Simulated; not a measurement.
# HfI3: candidate structures, part 2 of 4

2 trial structures of HfI3 are relaxed, then compared.

DFT PBE, scalar-relativistic, plane waves, PAW. The steps go on from the part before.

## (6) Quick check of gap, pressure and forces (candidate B)

File input.yaml:

```yaml
crystal:
  lattice:
    - [6.9258210674, 0.0, 0.0]
    - [0.0, 6.9258210674, 0.0]
    - [0.0, 0.0, 6.9258210674]
  atoms:
    - { symbol: Hf, position: [0.0, 0.0, 0.0] }
    - { symbol: Hf, position: [0.5, 0.5, 0.5] }
    - { symbol: I, position: [0.0, 0.5, 0.25] }
    - { symbol: I, position: [0.0, 0.5, 0.75] }
    - { symbol: I, position: [0.25, 0.0, 0.5] }
    - { symbol: I, position: [0.75, 0.0, 0.5] }
    - { symbol: I, position: [0.5, 0.75, 0.0] }
    - { symbol: I, position: [0.5, 0.25, 0.0] }
basis:
  ecutwfc: 420
kpoints:
  mp_grid: { grid: [4, 4, 4] }
hamiltonian:
  xc: pbe
scf:
  occupations: { method: gaussian, width: 0.1 }
  lower_state_search: "off"
output:
  forces: true
  stress: true
  eigenvalues: true
```

Run with:

```
$ dft run input.yaml --threads 1 --pin off --max-ram 2560MiB --backend cpu --events-out ev --progress --plain --runs-dir out
```

Standard output, cut to the lines that bear on the results:

```text
Warning: RAYON_NUM_THREADS=1 ignored (pool sized by the plan → 1); use --threads N
[...]
Pseudopotentials: kind: paw
Pseudopotential: Hf, paw, valence charge 26, recommended cutoff 420 eV (normal), Hf.paw
Pseudopotential: I, paw, valence charge 17, recommended cutoff 420 eV (normal), I.paw
Functional definition: PBE
[...]
Crystal: 8 atoms, lattice volume = 332.211 Å³
[...]
  atom   5  I      0.00000000    -0.00000000    -0.00000000
  atom   6  I      0.00000000     0.00000000     0.00000000
  atom   7  I      0.00000000     0.00000000     0.00000000
  atom   8  I     -0.00000000     0.00000000     0.00000000
[...]
--- Stress (GPa, compression-positive) ---
       -5.587085      -0.000000       0.000000
        0.000000      -5.587085       0.000000
        0.000000       0.000000      -5.587085
  P = ⅓ Tr σ = -5.5871 GPa (-55.871 kbar)
--- Band table (eV; the first three rows and the last of 10) ---
[...]
```

Run time: 19 s. Hardware: 1 thread of Intel Xeon Platinum 8259CL at 2.50GHz (Skylake/Cascade Lake), shared host; peak memory 0.72 GiB.

From the probe: pressure -5.6 GPa, largest force 0.00 eV/Å, gap on this mesh none (metal). Stress or forces are large, so a loose relaxation on a coarse mesh comes first.

(Continued in part 3 of 4.)
